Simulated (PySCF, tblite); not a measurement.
**C₅H₁₃GeNSi: geometry, infrared bands and NMR shifts**

Wanted: the infrared bands and NMR shifts of C₅H₁₃GeNSi (`[SiH3]/N=C\[CH2][GeH2][CH]1CC1`), by calculation.

Programs: tblite 0.8.0 and PySCF 2.14.0, with density-fitted response routines of our own. Each step states its level of theory. These are calculated values for one molecule in the gas phase, unless marked as measured. Atoms count from 0, in the outputs and in this text.

**1. The starting structure**

21 atoms, charge 0, multiplicity 1; geometry from: force field or distance geometry start.

Bonds of the start (Å): Si0–N1 1.77, N1–C2 1.26, C2–C3 1.45, C3–Ge4 1.97, Ge4–C5 1.96, C5–C6 1.54, C6–C7 1.51, C7–C5 1.49, Si0–H8 1.48, Si0–H9 1.46, Si0–H10 1.48, C2–H11 1.12, C3–H12 1.13, C3–H13 1.09, Ge4–H14 1.54, Ge4–H15 1.56, C5–H16 1.10, C6–H17 1.08, C6–H18 1.12, C7–H19 1.12, C7–H20 1.10.

**2. Relaxing the molecule with GFN2-xTB**

Job settings and geometry (Å):

```
{"job": {"kind": "relax", "xc": "GFN2-xTB", "basis": "xTB"}, "charge": 0, "multiplicity": 1}
Si     3.557600     0.204400    -0.392100
N      2.170600     0.811000    -1.307400
C      1.064700     0.909500    -0.713900
C      0.755000     0.590800     0.667800
Ge    -0.386500    -1.011300     0.699900
C     -1.618300    -0.759300    -0.802900
C     -2.359400     0.583300    -0.715300
C     -3.086300    -0.729100    -0.527100
H      4.435700     1.336600    -0.041300
H      3.225300    -0.534400     0.824700
H      4.338700    -0.641700    -1.326600
H      0.219300     1.292800    -1.332700
H      0.070200     1.404200     1.057700
H      1.586800     0.537900     1.367000
H      0.438400    -2.291200     0.483300
H     -1.237300    -1.038500     2.003600
H     -1.235400    -0.950200    -1.820100
H     -2.434000     1.125100    -1.651800
H     -2.225000     1.142400     0.247600
H     -3.795800    -0.956300    -1.358300
H     -3.493200    -1.009000     0.460600
```

On the command line:

```console
$ OMP_NUM_THREADS=1 python probes_run.py task.json out
```

This one command runs all jobs of the session in turn.

Output:

```text
step      E/eV     max force
  0    -648.95622    2.223
  1    -649.17168    0.881
  2    -649.25212    0.658
  3    -649.30431    0.502
  4    -649.33990    0.501
  5    -649.36831    0.546
  6    -649.39129    0.394
  7    -649.40919    0.358
  8    -649.42318    0.323
  9    -649.43703    0.315
 10    -649.45017    0.257
 11    -649.46049    0.235
 12    -649.46938    0.191
 13    -649.47829    0.214
 14    -649.48697    0.184
 15    -649.49457    0.183
 16    -649.50076    0.182
 17    -649.50681    0.194
 18    -649.51339    0.165
 19    -649.51922    0.197
 20    -649.52378    0.167
 21    -649.52756    0.170
 22    -649.53097    0.152
 23    -649.53404    0.161
 24    -649.53654    0.113
 25    -649.53842    0.092
 26    -649.54015    0.098
 27    -649.54201    0.116
 28    -649.54386    0.135
 29    -649.54549    0.101
 30    -649.54689    0.095
 31    -649.54824    0.085
 32    -649.54970    0.097
 33    -649.55133    0.114
 34    -649.55305    0.096
 35    -649.55476    0.107
 36    -649.55632    0.086
 37    -649.55764    0.073
 38    -649.55870    0.073
 39    -649.55957    0.065
 40    -649.56045    0.087
 41    -649.56155    0.095
 42    -649.56302    0.110
 43    -649.56469    0.104
 44    -649.56612    0.079
 45    -649.56713    0.059
 46    -649.56794    0.064
 47    -649.56879    0.082
 48    -649.56959    0.065
 49    -649.57017    0.042
 50    -649.57057    0.042
 51    -649.57099    0.048
 52    -649.57145    0.063
 53    -649.57187    0.050
 54    -649.57216    0.034
 55    -649.57240    0.035
 56    -649.57266    0.036
 57    -649.57298    0.041
 58    -649.57325    0.033
 59    -649.57343    0.027
 60    -649.57356    0.025
 61    -649.57371    0.036
 62    -649.57391    0.046
 63    -649.57414    0.041
 64    -649.57440    0.040
 65    -649.57466    0.041
 66    -649.57489    0.037
 67    -649.57505    0.040
 68    -649.57516    0.027
 69    -649.57526    0.021
 70    -649.57536    0.023
 71    -649.57548    0.029
 72    -649.57561    0.031
 73    -649.57574    0.025
 74    -649.57589    0.033
 75    -649.57609    0.039
 76    -649.57635    0.041
 77    -649.57666    0.046
 78    -649.57698    0.044
 79    -649.57732    0.041
 80    -649.57772    0.063
 81    -649.57818    0.063
 82    -649.57865    0.043
 83    -649.57902    0.044
 84    -649.57931    0.046
 85    -649.57958    0.060
 86    -649.57992    0.068
 87    -649.58033    0.064
 88    -649.58081    0.054
 89    -649.58107    0.051
 90    -649.58141    0.043
 91    -649.58175    0.057
 92    -649.58214    0.046
 93    -649.58251    0.044
 94    -649.58292    0.051
 95    -649.58340    0.071
 96    -649.58407    0.069
 97    -649.58470    0.046
 98    -649.58512    0.048
 99    -649.58550    0.045
100    -649.58591    0.051
101    -649.58632    0.068
102    -649.58702    0.077
103    -649.58763    0.067
104    -649.58815    0.034
105    -649.58829    0.032
106    -649.58849    0.027
107    -649.58864    0.030
108    -649.58881    0.038
109    -649.58900    0.035
110    -649.58914    0.023
111    -649.58922    0.031
112    -649.58926    0.016
113    -649.58929    0.012
114    -649.58932    0.013
115    -649.58935    0.014
116    -649.58939    0.017
117    -649.58943    0.020
118    -649.58948    0.020
119    -649.58955    0.021
120    -649.58963    0.024
121    -649.58970    0.018
122    -649.58975    0.016
123    -649.58978    0.016
124    -649.58983    0.017
125    -649.58989    0.023
126    -649.58997    0.019
127    -649.59003    0.016
128    -649.59008    0.014
129    -649.59012    0.016
130    -649.59018    0.019
131    -649.59027    0.022
132    -649.59039    0.024
133    -649.59052    0.021
134    -649.59064    0.022
135    -649.59076    0.023
136    -649.59089    0.023
137    -649.59105    0.027
138    -649.59123    0.036
139    -649.59140    0.041
140    -649.59161    0.031
141    -649.59183    0.035
142    -649.59206    0.033
143    -649.59233    0.042
144    -649.59261    0.036
145    -649.59283    0.035
146    -649.59305    0.040
147    -649.59331    0.055
148    -649.59337    0.085
149    -649.59384    0.066
150    -649.59412    0.026
151    -649.59434    0.020
152    -649.59456    0.032
153    -649.59470    0.030
154    -649.59489    0.023
155    -649.59501    0.025
156    -649.59511    0.021
157    -649.59520    0.019
158    -649.59528    0.019
159    -649.59536    0.020
160    -649.59542    0.019
161    -649.59546    0.015
162    -649.59550    0.016
163    -649.59554    0.011
164    -649.59557    0.011
165    -649.59559    0.008
```

Relaxation path: (not every step is listed)

```
step  energy from step 0 (eV)  largest force (eV/Å)
   0                   0.0000                2.2232
   1                  -0.2155                0.8811
   2                  -0.2959                0.6582
   3                  -0.3481                0.5024
   4                  -0.3837                0.5011
   5                  -0.4121                0.5458
   6                  -0.4351                0.3941
   7                  -0.4530                0.3577
   8                  -0.4670                0.3226
  23                  -0.5778                0.1611
  38                  -0.6025                0.0728
  53                  -0.6156                0.0503
  68                  -0.6189                0.0266
  83                  -0.6228                0.0442
  98                  -0.6289                0.0476
 113                  -0.6331                0.0118
 128                  -0.6339                0.0139
 143                  -0.6361                0.0422
 158                  -0.6391                0.0186
 160                  -0.6392                0.0186
 161                  -0.6392                0.0152
 162                  -0.6393                0.0160
 163                  -0.6393                0.0108
 164                  -0.6393                0.0110
 165                  -0.6394                0.0081
```

Close pairs (by a distance rule), those that changed most:

```
   bond  before (Å)  after (Å)  change (Å)
 Si0–N1       1.769      1.713      -0.056
Ge4–H15       1.557      1.513      -0.044
 C3–H12       1.133      1.090      -0.043
 C6–H18       1.122      1.082      -0.040
 C7–H19       1.116      1.080      -0.036
Ge4–H14       1.538      1.504      -0.034
  C5–C6       1.536      1.503      -0.033
 C3–Ge4       1.967      1.998      +0.030
```

The end geometry stands in the next job.

**3. Harmonic vibrations with GFN2-xTB**

Job settings and geometry (Å):

```
{"job": {"kind": "ir", "xc": "GFN2-xTB", "basis": "xTB"}, "charge": 0, "multiplicity": 1}
Si     3.715147    -0.131830    -0.401200
N      2.441098     0.850882    -0.989347
C      1.346253     1.244108    -0.525922
C      0.767155     0.953641     0.804663
Ge    -0.395585    -0.661973     0.633435
C     -1.671494    -0.446960    -0.835431
C     -2.887078     0.414125    -0.634771
C     -3.038685    -1.063145    -0.757378
H      4.898887     0.700068    -0.601539
H      3.678429    -0.589716     0.999403
H      3.677202    -1.302042    -1.277029
H      0.707710     1.843747    -1.182738
H      0.151684     1.784897     1.148135
H      1.546109     0.746315     1.535646
H      0.467039    -1.879693     0.444847
H     -1.159233    -0.843273     1.926703
H     -1.224844    -0.410159    -1.822327
H     -3.219305     1.037396    -1.451687
H     -3.043781     0.856275     0.339890
H     -3.468895    -1.465072    -1.662587
H     -3.296732    -1.620646     0.131889
```

Output:

```text
mode    cm-1     km/mol
  1      20.0      0.41
  2      24.7      0.02
  3      45.1      0.09
  4      79.6      0.18
  5      90.3      0.35
  6     153.2      2.12
  7     195.9      0.66
  8     207.4      0.62
  9     266.0      4.30
 10     332.4      1.65
 11     408.2     38.98
 12     471.0      3.39
 13     517.9     24.26
 14     556.7     28.32
 15     600.4     74.90
 16     613.8     68.47
 17     620.4     36.28
 18     657.9    421.38
 19     750.0    153.16
 20     765.1     58.45
 21     807.7    100.17
 22     811.7     51.75
 23     813.7    223.00
 24     821.9    137.59
 25     831.4    389.66
 26     838.8     38.98
 27     879.1      2.75
 28     959.0      1.92
 29     988.2     18.71
 30    1015.8     25.20
 31    1033.8     39.06
 32    1065.5      0.98
 33    1071.7      0.90
 34    1105.7      1.22
 35    1112.9    143.77
 36    1123.0      1.69
 37    1154.9      0.20
 38    1224.3      3.49
 39    1323.7      8.85
 40    1345.3     13.44
 41    1427.5      3.06
 42    1438.2      0.24
 43    1481.7      0.60
 44    1749.2    404.20
 45    1907.0    298.31
 46    1998.6    481.58
 47    2147.9    361.98
 48    2262.7    265.74
 49    2279.1    316.20
 50    2879.3     82.21
 51    2968.5     26.92
 52    2996.4     24.71
 53    3018.5     32.19
 54    3057.5     19.92
 55    3068.7     20.65
 56    3081.5     19.35
 57    3094.3     62.56
```

The strongest bands and the atoms that carry them (share of the mass-weighted mode):

```
cm⁻¹  km/mol                                  atoms
 658   421.4                     H15 62 %, H14 21 %
 831   389.7  Si0 15 %, H9 13 %, H10 13 %, H14 13 %
1749   404.2                       C2 51 %, N1 47 %
1907   298.3                     H15 82 %, H14 17 %
1999   481.6                     H14 82 %, H15 17 %
2148   362.0                                H9 95 %
2263   265.7                               H10 96 %
2279   316.2                                H8 96 %
```

**4. Shielding tensors: PBE0/pcSseg-1**

The job, as its differences from that of step 3:

```diff
@@ -1,2 +1,2 @@
-{"job": {"kind": "ir", "xc": "GFN2-xTB", "basis": "xTB"}, "charge": 0, "multiplicity": 1}
+{"job": {"kind": "nmr", "xc": "PBE0", "basis": "pcSseg-1"}, "charge": 0, "multiplicity": 1}
 Si     3.715147    -0.131830    -0.401200
```

Level: GIAO PBE0/pcSseg-1 NMR shielding, non-relativistic, gas phase.

Output:

```text
coarse grid: 76984 points
cycle   1  E = -2618.4932432663  dE =  1.981e-01  |g| = 9.888e-01  |ddm| = 4.163e+00
cycle   2  E = -2618.3714581990  dE =  1.218e-01  |g| = 1.205e+00  |ddm| = 1.542e+00
cycle   3  E = -2618.5871696395  dE = -2.157e-01  |g| = 2.632e-01  |ddm| = 1.163e+00
cycle   4  E = -2618.6010620097  dE = -1.389e-02  |g| = 8.375e-02  |ddm| = 2.478e-01
cycle   5  E = -2618.6023263286  dE = -1.264e-03  |g| = 1.156e-02  |ddm| = 7.079e-02
cycle   6  E = -2618.6023584720  dE = -3.214e-05  |g| = 3.980e-03  |ddm| = 1.481e-02
cycle   7  E = -2618.6023619336  dE = -3.462e-06  |g| = 9.314e-04  |ddm| = 4.047e-03
final grid: 161832 points
cycle   8  E = -2618.6023702470  dE = -3.929e-08  |g| = 1.213e-03  |ddm| = 4.266e-03
cycle   9  E = -2618.6023698941  dE =  3.529e-07  |g| = 1.745e-03  |ddm| = 2.697e-03
cycle  10  E = -2618.6023705888  dE = -6.947e-07  |g| = 2.031e-04  |ddm| = 1.593e-03
cycle  11  E = -2618.6023705981  dE = -9.241e-09  |g| = 4.303e-05  |ddm| = 1.917e-04
cycle  12  E = -2618.6023705984  dE = -3.647e-10  |g| = 7.264e-06  |ddm| = 4.034e-05
converged SCF energy = -2618.6023705984

GIAO shielding tensors (ppm)
atom      isotropic    diamagn.    paramagn.     s11        s22        s33       span
  0 Si     424.832     880.686    -455.855    395.271    403.582    475.642     80.370
  1 N      -87.526     327.613    -415.139   -419.268   -119.800    276.492    695.760
  2 C        6.208     254.473    -248.265    -98.871     -8.379    125.875    224.746
  3 C      157.737     255.909     -98.172    129.438    158.990    184.783     55.345
  4 Ge    1436.674    2757.360   -1320.687   1345.833   1408.205   1555.983    210.151
  5 C      190.616     248.710     -58.095    160.561    184.516    226.770     66.209
  6 C      183.318     252.480     -69.162    153.231    178.251    218.470     65.239
  7 C      182.326     256.419     -74.092    153.552    176.996    216.432     62.879
  8 H       26.744      28.347      -1.602     23.675     25.098     31.460      7.785
  9 H       26.516      30.370      -3.854     22.835     26.693     30.020      7.185
 10 H       26.771      30.253      -3.482     24.120     25.696     30.497      6.377
 11 H       22.803      32.102      -9.299     20.030     21.481     26.899      6.869
 12 H       29.294      32.950      -3.655     25.440     27.725     34.717      9.277
 13 H       29.467      33.618      -4.151     25.482     27.784     35.134      9.653
 14 H       27.416      32.110      -4.694     20.209     23.242     38.798     18.589
 15 H       28.230      31.665      -3.436     21.443     23.955     39.292     17.849
 16 H       31.582      33.420      -1.837     23.510     28.921     42.316     18.807
 17 H       30.949      30.485       0.465     25.132     26.124     41.592     16.459
 18 H       31.422      31.882      -0.460     25.102     29.243     39.922     14.820
 19 H       30.900      30.338       0.562     24.720     26.218     41.761     17.041
 20 H       31.394      31.832      -0.438     24.616     29.286     40.280     15.664
```

It took 1.7 min on 1 thread of Arm Neoverse N1, shared host; peak memory 1.1 GiB.

The references, computed at this level on geometries of the same kind, shield at (ppm): 1H TMS 31.72, 13C TMS 186.9, 29Si TMS 349.2, 15N NH3 267.7, 73Ge GeMe4 1331. Their shielding less the atom's gives the shift. The references are single molecules in the gas phase, so shifts against H2O, NH3, PH3, H3PO4 or CFCl3 are not on the usual liquid scales and can be off by tens of ppm. Atoms listed in one row are averaged.

```
      atoms                               environment  σ (ppm)  δ (ppm)
         C2                                C=N carbon      6.2    180.7
         C3                      sp3 CH2 bonded to Ge    157.7     29.2
     C6, C7                three-membered-ring carbon    182.8      4.1
         C5                three-membered-ring carbon    190.6     -3.7
        H11                  hydrogen on a C=N carbon    22.80     8.91
H8, H9, H10         hydrogen on a silicon bonded to N    26.68     5.04
   H14, H15     hydrogen on a germanium bonded to 2 C    27.82     3.89
   H12, H13       hydrogen on an sp3 CH2 bonded to Ge    29.38     2.34
   H17, H19  hydrogen on a three-membered-ring carbon    30.92     0.79
   H18, H20  hydrogen on a three-membered-ring carbon    31.41     0.31
        H16  hydrogen on a three-membered-ring carbon    31.58     0.13
        Si0                  silicon bonded to N, 3 H    424.8    -75.7
         N1                            imine nitrogen    -87.5    355.3
        Ge4              germanium bonded to 2 C, 2 H     1437     -106
```

The run also stored atomic charges by several schemes (e):

```
 atoms  Mulliken    IAO  Hirshfeld  ESP fit
   Si0      0.59   0.73       0.33     0.52
    N1     -0.57  -0.56      -0.26    -0.66
    C2      0.13   0.08       0.06     0.49
    C3     -0.46  -0.54      -0.15    -0.46
   Ge4      0.48   0.65       0.36     0.24
    C5     -0.55  -0.38      -0.12    -0.12
C6, C7     -0.18  -0.28      -0.09    -0.32
```

Mayer bond orders: Si0–N1 1.01, N1–C2 1.89, C2–C3 1.03, C3–Ge4 0.90, Ge4–C5 0.89, C5–C6 0.93, C6–C7 0.98, C7–C5 0.94.

Ring of atoms C5, C6, C7: NICS(0) -44.9, NICS(1) -8.5, NICS(1)zz -23.3 ppm (means of both faces).

In rings of three or four atoms NICS is ruled by the nearby σ bonds, so it says little on aromaticity.

The fields below are evaluated on a grid from the run's orbitals.

Frontier orbitals at PBE0/pcSseg-1, with the share of their density that lies nearest to each atom:

```
orbital  energy (eV)                                  lies on
   HOMO        -6.71  N1 61 %; H9, H11 about 8 % each; C3 8 %
   LUMO        -0.55                C2 33 %; N1 26 %; H11 8 %
```

ELF in a plane through or near 6 of the atoms.

Values, 10 rows by 14 columns:
```
0.00 0.00 0.00 0.00 0.00 0.00 0.00 0.00 0.00 0.00 0.00 0.00 0.00 0.00
0.00 0.00 0.00 0.00 0.00 0.00 0.01 0.00 0.00 0.00 0.00 0.00 0.00 0.00
0.00 0.00 0.00 0.00 0.05 0.12 0.58 0.02 0.00 0.03 0.07 0.00 0.00 0.00
0.00 0.01 0.59 0.02 0.45 0.59 0.89 0.04 0.11 0.53 0.78 0.02 0.00 0.00
0.00 0.40 1.00 0.74 0.76 0.77 0.49 0.03 0.59 0.45 0.66 0.05 0.00 0.00
0.00 0.39 0.99 0.19 0.18 0.32 0.05 0.28 0.31 0.70 0.72 0.09 0.00 0.00
0.00 0.01 0.18 0.17 0.37 0.02 0.11 0.23 0.61 0.82 0.69 0.11 0.00 0.00
0.00 0.00 0.01 0.43 0.69 0.00 0.81 0.37 0.03 0.13 0.11 0.02 0.00 0.00
0.00 0.00 0.00 0.03 0.07 0.00 0.12 0.13 0.00 0.00 0.00 0.00 0.00 0.00
0.00 0.00 0.00 0.00 0.00 0.00 0.00 0.00 0.00 0.00 0.00 0.00 0.00 0.00
```
The map spans 15.0 Å across and 9.0 Å up, centred on the molecule. Atoms in the plane (x, y in Å): Si0 (-3.7, -0.5), C2 (-1.4, 1.1), C5 (1.7, -0.3), C6 (2.9, 0.7), C7 (3.2, -0.8), H8 (-4.9, 0.2).

log10 of the density (e/Å³) in the same plane.

Ten even steps from ' ' (-4.0) to '@' (2.1):
```
                                                        
                                                        
                  ......::....                          
                ..::::----::..    ....::....            
              ..::----====--::....::------::..          
      ......::::--==++++++==--::::--======--..          
    ..::------====++******++------==++**++==::..        
  ..::--========++**##@@**++==--==++******==--..        
  ..::==++++++++**######**++====++****##**==--..        
  ..--==++**************++====++**********==--::        
  ..::==++****@@**++++======++**##@@******++--::..      
  ..::--==++**@@**++==--====++++******%%**++--::..      
    ..----==++**++==----======++++********++--::..      
    ..::--==++++++==----==========++++++++==--::        
      ..::--======--::----====------======--::..        
        ..::------::::::------::::::::----::..          
          ..::::::::....::::::::......::::..            
            ........  ..........                        
                                                        
                                                        
```
The map spans 15.0 Å across and 9.0 Å up, centred on the molecule. Atoms in the plane (x, y in Å): Si0 (-3.7, -0.5), C2 (-1.4, 1.1), C5 (1.7, -0.3), C6 (2.9, 0.7), C7 (3.2, -0.8), H8 (-4.9, 0.2).

On the surface of density 0.002 e/bohr³ the electrostatic potential runs from -1.50 V near N1 to 0.96 V near H12.

**5. Outcome**

```
                                                               quantity                                         value
                              strongest single infrared mode (GFN2-xTB)                         1999 cm⁻¹, 482 km/mol
                                           zero-point energy (GFN2-xTB)                                 98.0 kcal/mol
13C shifts against TMS (PBE0/pcSseg-1, means over atoms taken as alike)                    180.7, 29.2, 4.1, -3.7 ppm
 1H shifts against TMS (PBE0/pcSseg-1, means over atoms taken as alike)  8.91, 5.04, 3.89, 2.34, 0.79, 0.31, 0.13 ppm
                                29Si shifts against TMS (PBE0/pcSseg-1)                                     -75.7 ppm
                                 15N shifts against NH3 (PBE0/pcSseg-1)                                     355.3 ppm
                              73Ge shifts against GeMe4 (PBE0/pcSseg-1)                                      -106 ppm
                                  surface potential, least and greatest                            -1.50 V and 0.96 V
```

In words: Relaxing lowered the energy by 0.639 eV in 165 steps; the close pair that moved most is Si0–N1, from 1.769 to 1.713 Å. All 57 modes are real, so the xTB geometry is a minimum. The strongest single mode, at 1999 cm⁻¹, moves mainly H14. Unscaled tight-binding wavenumbers are off by several per cent, some by more. Its intensities can rank the bands wrongly. At PBE0/pcSseg-1: Shielding is most anisotropic at N1 (span 696 ppm, paramagnetic term -415 ppm). By nearest atom (PBE0/pcSseg-1), the HOMO sits on N1 61 %; H9, H11 about 8 % each and the LUMO on C2 33 %; N1 26 %. Spin-orbit coupling is left out, which matters for shieldings and couplings at and beside the heavy atoms.
